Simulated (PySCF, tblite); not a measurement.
**C6H14GaN: geometry, infrared bands and NMR shifts**

Aim: predict the infrared bands and NMR shifts of C6H14GaN (`CN(C)/C=[CH]/[Ga]([CH3])[CH3]`).

Computed with tblite 0.8.0 and PySCF 2.14.0, with density-fitted response routines of our own, on a single molecule in the gas phase. Atoms count from 0, in the outputs and in this text.

## Step 1: The molecule as given

22 atoms, charge 0, multiplicity 1; geometry from: force field or distance geometry start.

Bonds of the start (Å): C0–N1 1.45, N1–C2 1.45, N1–C3 1.43, C3–C4 1.31, C4–Ga5 2.06, Ga5–C6 1.90, Ga5–C7 1.90, C0–H8 1.10, C0–H9 1.12, C0–H10 1.12, C2–H11 1.12, C2–H12 1.11, C2–H13 1.11, C3–H14 1.10, C4–H15 1.09, C6–H16 1.11, C6–H17 1.12, C6–H18 1.13, C7–H19 1.11, C7–H20 1.12, C7–H21 1.12.

## Step 2: Relaxing the molecule with GFN2-xTB

Job settings and geometry (Å):

```
{"job": {"kind": "relax", "xc": "GFN2-xTB", "basis": "xTB"}, "charge": 0, "multiplicity": 1}
C     -3.010000     1.049000    -0.477700
N     -2.155100    -0.016500     0.009900
C     -2.726100    -1.327600     0.276700
C     -0.766000     0.223000     0.237300
C      0.172800    -0.025100    -0.643500
Ga     2.181600     0.313200    -0.342100
C      2.583500     1.272700     1.252900
C      3.302100    -1.115600    -0.907600
H     -2.976100     1.120300    -1.579700
H     -2.651400     2.037500    -0.095600
H     -4.036200     0.834500    -0.090000
H     -2.308200    -2.021700    -0.495800
H     -3.835900    -1.319000     0.273700
H     -2.316300    -1.661100     1.250700
H     -0.495800     0.626100     1.226700
H     -0.138000    -0.426100    -1.611800
H      2.392800     0.715800     2.199300
H      2.148100     2.294000     1.378100
H      3.702300     1.349700     1.144800
H      3.013100    -2.093100    -1.355800
H      3.952800    -0.575700    -1.640700
H      3.955500    -1.234700    -0.010400
```

On the command line:

```bash
> OMP_NUM_THREADS=1 python probes_run.py task.json out
```

The driver reads the jobs from task.json and runs them one after another.

The program printed:

```text
step      E/eV     max force
  0    -652.28953    3.257
  1    -652.62366    1.995
  2    -652.82449    1.032
  3    -652.91563    0.856
  4    -653.03854    0.823
  5    -653.08162    0.589
  6    -653.13023    0.404
  7    -653.15884    0.405
  8    -653.18227    0.320
  9    -653.20261    0.288
 10    -653.22761    0.311
 11    -653.24686    0.290
 12    -653.26031    0.277
 13    -653.27283    0.278
 14    -653.28750    0.263
 15    -653.30126    0.242
 16    -653.31189    0.254
 17    -653.32107    0.267
 18    -653.33238    0.245
 19    -653.34811    0.274
 20    -653.36501    0.376
 21    -653.38012    0.359
 22    -653.39250    0.265
 23    -653.40212    0.225
 24    -653.41025    0.231
 25    -653.41688    0.209
 26    -653.42273    0.180
 27    -653.42858    0.198
 28    -653.43467    0.181
 29    -653.44086    0.184
 30    -653.44611    0.190
 31    -653.45223    0.201
 32    -653.46063    0.225
 33    -653.46884    0.245
 34    -653.47550    0.260
 35    -653.48127    0.247
 36    -653.48742    0.223
 37    -653.49401    0.197
 38    -653.50166    0.215
 39    -653.51163    0.277
 40    -653.52420    0.260
 41    -653.53702    0.269
 42    -653.54773    0.221
 43    -653.55689    0.233
 44    -653.56670    0.244
 45    -653.56197    0.509
 46    -653.58633    0.224
 47    -653.59539    0.242
 48    -653.62049    0.291
 49    -653.63550    0.350
 50    -653.67776    0.506
 51    -653.72434    0.477
 52    -653.75156    0.612
 53    -653.75940    1.154
 54    -653.78049    0.296
 55    -653.79165    0.280
 56    -653.80272    0.235
 57    -653.81525    0.168
 58    -653.81841    0.184
 59    -653.82492    0.205
 60    -653.82913    0.158
 61    -653.83298    0.148
 62    -653.83593    0.149
 63    -653.83967    0.163
 64    -653.84463    0.230
 65    -653.84999    0.221
 66    -653.85351    0.150
 67    -653.85586    0.132
 68    -653.85762    0.093
 69    -653.85945    0.102
 70    -653.86113    0.105
 71    -653.86286    0.102
 72    -653.86460    0.104
 73    -653.86632    0.103
 74    -653.86813    0.114
 75    -653.87038    0.137
 76    -653.87343    0.132
 77    -653.87724    0.126
 78    -653.88088    0.115
 79    -653.88377    0.087
 80    -653.88571    0.089
 81    -653.88728    0.073
 82    -653.88856    0.074
 83    -653.88959    0.068
 84    -653.89045    0.063
 85    -653.89149    0.066
 86    -653.89268    0.064
 87    -653.89386    0.064
 88    -653.89488    0.078
 89    -653.89592    0.059
 90    -653.89665    0.055
 91    -653.89715    0.051
 92    -653.89759    0.050
 93    -653.89811    0.040
 94    -653.89863    0.041
 95    -653.89904    0.049
 96    -653.89937    0.042
 97    -653.89972    0.044
 98    -653.90011    0.038
 99    -653.90049    0.039
100    -653.90078    0.043
101    -653.90106    0.038
102    -653.90137    0.050
103    -653.90170    0.043
104    -653.90195    0.040
105    -653.90216    0.037
106    -653.90240    0.036
107    -653.90272    0.047
108    -653.90313    0.057
109    -653.90357    0.057
110    -653.90411    0.064
111    -653.90491    0.078
112    -653.90617    0.095
113    -653.90780    0.102
114    -653.90931    0.078
115    -653.91035    0.070
116    -653.91106    0.065
117    -653.91180    0.060
118    -653.91259    0.055
119    -653.91330    0.056
120    -653.91383    0.055
121    -653.91451    0.062
122    -653.91533    0.066
123    -653.91617    0.061
124    -653.91684    0.075
125    -653.91754    0.076
126    -653.91822    0.055
127    -653.91876    0.060
128    -653.91914    0.039
129    -653.91950    0.043
130    -653.91998    0.042
131    -653.92049    0.049
132    -653.92123    0.062
133    -653.92224    0.073
134    -653.92352    0.073
135    -653.92469    0.068
136    -653.92551    0.047
137    -653.92603    0.048
138    -653.92660    0.046
139    -653.92732    0.059
140    -653.92807    0.060
141    -653.92864    0.053
142    -653.92923    0.053
143    -653.92990    0.052
144    -653.93113    0.061
145    -653.93179    0.049
146    -653.93256    0.043
147    -653.93296    0.102
148    -653.93351    0.056
149    -653.93410    0.042
150    -653.93485    0.048
151    -653.93540    0.061
152    -653.93604    0.074
153    -653.93705    0.082
154    -653.93868    0.098
155    -653.93997    0.127
156    -653.94031    0.075
157    -653.94100    0.054
158    -653.94133    0.044
159    -653.94177    0.040
160    -653.94225    0.045
161    -653.94249    0.036
162    -653.94271    0.025
163    -653.94287    0.020
164    -653.94301    0.029
165    -653.94311    0.023
166    -653.94318    0.016
167    -653.94326    0.018
168    -653.94335    0.016
169    -653.94344    0.017
170    -653.94350    0.016
171    -653.94355    0.015
172    -653.94360    0.013
173    -653.94364    0.015
174    -653.94369    0.021
175    -653.94374    0.019
176    -653.94379    0.015
177    -653.94383    0.013
178    -653.94388    0.017
179    -653.94393    0.017
180    -653.94401    0.021
181    -653.94411    0.022
182    -653.94423    0.022
183    -653.94437    0.028
184    -653.94452    0.032
185    -653.94466    0.031
186    -653.94477    0.017
187    -653.94482    0.016
188    -653.94486    0.014
189    -653.94488    0.013
190    -653.94491    0.010
```

Along the way: (not every step is listed)

```csv
step,energy from step 0 (eV),largest force (eV/Å)
0,0.0000,3.2573
1,-0.3341,1.9949
2,-0.5350,1.0316
3,-0.6261,0.8561
4,-0.7490,0.8234
5,-0.7921,0.5886
6,-0.8407,0.4035
7,-0.8693,0.4049
8,-0.8927,0.3196
25,-1.1273,0.2087
42,-1.2582,0.2206
59,-1.5354,0.2050
76,-1.5839,0.1318
93,-1.6086,0.0399
110,-1.6146,0.0644
127,-1.6292,0.0604
144,-1.6416,0.0607
161,-1.6530,0.0359
178,-1.6544,0.0167
185,-1.6551,0.0311
186,-1.6552,0.0169
187,-1.6553,0.0157
188,-1.6553,0.0144
189,-1.6553,0.0133
190,-1.6554,0.0095
```

Close pairs (by a distance rule), those that changed most:

| bond | before (Å) | after (Å) | change (Å) |
| --- | --- | --- | --- |
| Ga5–C7 | 1.902 | 2.044 | +0.143 |
| Ga5–C6 | 1.904 | 2.046 | +0.141 |
| C4–Ga5 | 2.059 | 1.993 | -0.066 |
| N1–C3 | 1.428 | 1.369 | -0.059 |
| C3–C4 | 1.311 | 1.347 | +0.036 |
| C6–H18 | 1.127 | 1.094 | -0.033 |
| C0–H9 | 1.119 | 1.088 | -0.031 |
| C0–H10 | 1.118 | 1.092 | -0.026 |

The next job starts from the end point, and lists it.

## Step 3: Harmonic vibrations with GFN2-xTB

Job settings and geometry (Å):

```
{"job": {"kind": "ir", "xc": "GFN2-xTB", "basis": "xTB"}, "charge": 0, "multiplicity": 1}
C     -3.033761     1.103826     0.292151
N     -2.161893    -0.036859     0.173708
C     -2.716975    -1.169429    -0.522862
C     -0.806163     0.150446     0.186398
C      0.157218    -0.680489    -0.255575
Ga     2.060560    -0.149224     0.005524
C      2.489859     1.643880     0.891506
C      3.595076    -1.351060    -0.611313
H     -3.288548     1.529670    -0.687524
H     -2.552026     1.876060     0.888671
H     -3.959839     0.808376     0.789739
H     -2.629370    -1.070977    -1.612734
H     -3.770609    -1.266608    -0.263902
H     -2.199095    -2.075881    -0.212059
H     -0.513869     1.083332     0.664061
H     -0.121850    -1.613075    -0.740170
H      2.217441     1.648293     1.951222
H      1.960674     2.475275     0.416904
H      3.561936     1.852232     0.826911
H      3.235889    -2.296053    -1.028890
H      4.202149    -0.856734    -1.376522
H      4.262785    -1.585616     0.223904
```

The program printed:

```text
mode    cm-1     km/mol
  1      37.0      0.30
  2      48.0      0.05
  3      54.0      0.28
  4      65.7      2.02
  5      72.3      0.09
  6     115.5      7.76
  7     123.3      1.59
  8     130.1      1.87
  9     159.3      6.67
 10     170.9     12.71
 11     185.0      1.24
 12     240.4      7.39
 13     282.1      8.79
 14     421.3      3.97
 15     440.6      0.87
 16     479.7     55.57
 17     511.3     72.12
 18     549.7      0.51
 19     576.3     58.66
 20     596.3    127.23
 21     644.2    160.79
 22     661.1     31.03
 23     682.5     67.19
 24     867.1      9.43
 25     970.6      9.87
 26    1050.9      3.35
 27    1085.9     53.52
 28    1090.5     53.59
 29    1117.1     19.53
 30    1141.4     25.15
 31    1251.3      1.82
 32    1268.1      0.84
 33    1277.2      2.77
 34    1329.2      6.00
 35    1349.4     65.41
 36    1410.7      0.37
 37    1423.8      6.12
 38    1451.0      0.02
 39    1458.5      0.25
 40    1459.5      0.19
 41    1464.8      0.65
 42    1475.5      7.35
 43    1478.1      5.50
 44    1491.3      5.39
 45    1496.7      5.72
 46    1600.2    665.28
 47    2890.5     44.51
 48    2897.1     91.90
 49    2925.3     28.62
 50    2928.7     10.05
 51    2932.3     54.81
 52    2934.4     16.85
 53    2937.7     58.60
 54    2940.0     41.72
 55    2968.1     99.32
 56    2971.1     17.53
 57    2979.3     55.29
 58    3013.6     22.12
 59    3014.9     39.80
 60    3030.6     32.57
```

Which atoms move in the most intense modes:

| cm⁻¹ | km/mol | atoms |
| --- | --- | --- |
| 511 | 72.1 | C7 32 %, C6 29 %, Ga5 23 % |
| 596 | 127.2 | H16 21 %, H21 20 %, H20 19 %, H17 14 % |
| 644 | 160.8 | H18 25 %, H19 22 %, C6 11 %, H17 11 % |
| 682 | 67.2 | C4 45 %, H15 22 %, C3 13 % |
| 1349 | 65.4 | N1 49 %, H14 13 % |
| 1600 | 665.3 | C3 58 %, C4 29 % |
| 2897 | 91.9 | H11 82 %, H8 10 % |
| 2968 | 99.3 | H15 87 % |

## Step 4: Shielding tensors: PBE0/pcSseg-1

The job, as its differences from that of step 3:

```diff
@@ -1,2 +1,2 @@
-{"job": {"kind": "ir", "xc": "GFN2-xTB", "basis": "xTB"}, "charge": 0, "multiplicity": 1}
+{"job": {"kind": "nmr", "xc": "PBE0", "basis": "pcSseg-1"}, "charge": 0, "multiplicity": 1}
 C     -3.033761     1.103826     0.292151
```

Method: GIAO PBE0/pcSseg-1 NMR shielding, non-relativistic, gas phase.

The program printed:

```text
coarse grid: 78224 points
cycle   1  E = -2215.6513129387  dE = -2.325e-03  |g| = 1.096e+00  |ddm| = 4.128e+00
cycle   2  E = -2215.5562147502  dE =  9.510e-02  |g| = 1.312e+00  |ddm| = 1.468e+00
cycle   3  E = -2215.7996221373  dE = -2.434e-01  |g| = 1.136e-01  |ddm| = 9.199e-01
cycle   4  E = -2215.8007927588  dE = -1.171e-03  |g| = 7.766e-02  |ddm| = 1.463e-01
cycle   5  E = -2215.8022586525  dE = -1.466e-03  |g| = 1.460e-02  |ddm| = 7.527e-02
cycle   6  E = -2215.8023026069  dE = -4.395e-05  |g| = 3.645e-03  |ddm| = 1.466e-02
cycle   7  E = -2215.8023054021  dE = -2.795e-06  |g| = 9.037e-04  |ddm| = 3.354e-03
final grid: 166744 points
cycle   8  E = -2215.8023005559  dE =  1.022e-07  |g| = 1.143e-03  |ddm| = 2.667e-03
cycle   9  E = -2215.8023001788  dE =  3.771e-07  |g| = 1.653e-03  |ddm| = 2.773e-03
cycle  10  E = -2215.8023009129  dE = -7.341e-07  |g| = 1.676e-04  |ddm| = 1.612e-03
cycle  11  E = -2215.8023009196  dE = -6.637e-09  |g| = 4.653e-05  |ddm| = 1.845e-04
cycle  12  E = -2215.8023009201  dE = -5.030e-10  |g| = 4.496e-06  |ddm| = 4.248e-05
converged SCF energy = -2215.8023009201

GIAO shielding tensors (ppm)
atom      isotropic    diamagn.    paramagn.     s11        s22        s33       span
  0 C      141.753     244.717    -102.964    111.915    127.593    185.752     73.836
  1 N      175.884     331.772    -155.888    106.292    188.789    232.571    126.279
  2 C      150.487     246.139     -95.652    126.833    141.470    183.160     56.327
  3 C       26.242     259.874    -233.632    -78.549     47.231    110.045    188.593
  4 C       76.926     260.356    -183.430     -2.300     60.734    172.344    174.643
  5 Ga    1130.771    2639.999   -1509.228   1027.889   1103.859   1260.564    232.675
  6 C      190.730     253.101     -62.371    176.857    195.490    199.844     22.987
  7 C      186.214     252.259     -66.045    171.916    190.955    195.771     23.855
  8 H       28.843      29.229      -0.385     25.209     26.016     35.304     10.095
  9 H       28.774      30.470      -1.696     24.613     27.848     33.860      9.247
 10 H       28.868      28.593       0.275     24.623     26.594     35.386     10.763
 11 H       29.319      30.376      -1.057     25.796     26.619     35.543      9.747
 12 H       29.265      29.125       0.141     24.717     27.835     35.243     10.526
 13 H       28.537      31.058      -2.521     23.932     27.567     34.112     10.180
 14 H       25.021      38.073     -13.053     19.823     23.440     31.799     11.976
 15 H       26.457      36.232      -9.776     23.738     24.520     31.112      7.374
 16 H       31.558      31.802      -0.244     26.865     28.756     39.053     12.188
 17 H       31.458      32.761      -1.302     26.367     29.368     38.640     12.273
 18 H       31.271      28.925       2.346     26.061     29.212     38.539     12.478
 19 H       31.178      31.438      -0.259     25.957     29.181     38.397     12.439
 20 H       31.450      29.195       2.255     27.042     28.487     38.821     11.779
 21 H       31.438      28.874       2.564     26.925     28.627     38.762     11.837
```

Wall time 2.2 min (1 thread of Intel Xeon at 2.50GHz, shared host); peak memory 0.97 GiB.

The references, computed at this level on geometries of the same kind, shield at (ppm): 1H TMS 31.72, 13C TMS 186.9, 15N NH3 267.7. Their shielding less the atom's gives the shift. The references are single molecules in the gas phase, so shifts against H2O, NH3, PH3, H3PO4 or CFCl3 are not on the usual liquid scales and can be off by tens of ppm. Atoms listed in one row are averaged.

```
                       atoms                                                  environment  σ (ppm)  δ (ppm)
                          C3                               alkene carbon bearing nitrogen     26.2    160.7
                          C4                β carbon of an enol-ether or enamine type C=C     76.9    110.0
                      C0, C2                                    methyl carbon bonded to N    146.1     40.8
                      C6, C7                                   methyl carbon bonded to Ga    188.5     -1.5
                         H14                hydrogen on an alkene carbon bearing nitrogen    25.02     6.70
                         H15  hydrogen on a β carbon of an enol-ether or enamine type C=C    26.46     5.26
  H8, H9, H10, H11, H12, H13                      hydrogen on a methyl carbon bonded to N    28.93     2.78
H16, H17, H18, H19, H20, H21                     hydrogen on a methyl carbon bonded to Ga    31.39     0.32
                          N1                                             enamine nitrogen    175.9     91.8
                         Ga5                                             Ga bonded to 3 C     1131        –
```

The run also stored atomic charges by several schemes (e):

| atoms | Mulliken | IAO | Hirshfeld | ESP fit |
| --- | --- | --- | --- | --- |
| C0, C2 | -0.07 | -0.30 | -0.06 | -0.42 |
| N1 | -0.64 | -0.16 | -0.05 | 0.06 |
| C3 | 0.22 | 0.00 | 0.00 | 0.04 |
| C4 | -0.63 | -0.54 | -0.25 | -0.84 |
| Ga5 | 0.92 | 0.77 | 0.45 | 0.90 |
| C6, C7 | -0.68 | -0.72 | -0.25 | -0.76 |

Mayer bond orders: C0–N1 0.97, N1–C2 0.96, N1–C3 1.08, C3–C4 1.69, C4–Ga5 0.88, Ga5–C6 0.87, Ga5–C7 0.88.

## Step 5: Outcome

```
                                                               quantity                         value
                              strongest single infrared mode (GFN2-xTB)         1600 cm⁻¹, 665 km/mol
                                           zero-point energy (GFN2-xTB)                112.4 kcal/mol
13C shifts against TMS (PBE0/pcSseg-1, means over atoms taken as alike)  160.7, 110.0, 40.8, -1.5 ppm
 1H shifts against TMS (PBE0/pcSseg-1, means over atoms taken as alike)    6.70, 5.26, 2.78, 0.32 ppm
                                 15N shifts against NH3 (PBE0/pcSseg-1)                      91.8 ppm
                                       shieldings of Ga (PBE0/pcSseg-1)                Ga5 1130.8 ppm
```

Over 190 steps the energy fell by 1.655 eV; of the close pairs, Ga5–C7 changed most, 1.902 to 2.044 Å. No mode is imaginary among the 60: a minimum at this level. The strongest single mode, at 1600 cm⁻¹, moves mainly C3 and C4. GFN2-xTB is a fitted tight-binding method: band positions and strengths are rough. Its intensities can rank the bands wrongly. C3 (alkene carbon bearing nitrogen) lies farthest downfield among carbon, at 160.7 ppm; an sp2 carbon further deshielded by the attached heteroatom. H14 (hydrogen on an alkene carbon bearing nitrogen) lies farthest downfield among hydrogen, at 6.70 ppm; attached to an sp2 carbon and in the plane of the double bond. At PBE0/pcSseg-1: Shielding is most anisotropic at Ga5 (span 233 ppm, paramagnetic term -1509 ppm). Spin-orbit coupling is left out, which matters for shieldings and couplings at and beside the heavy atoms.
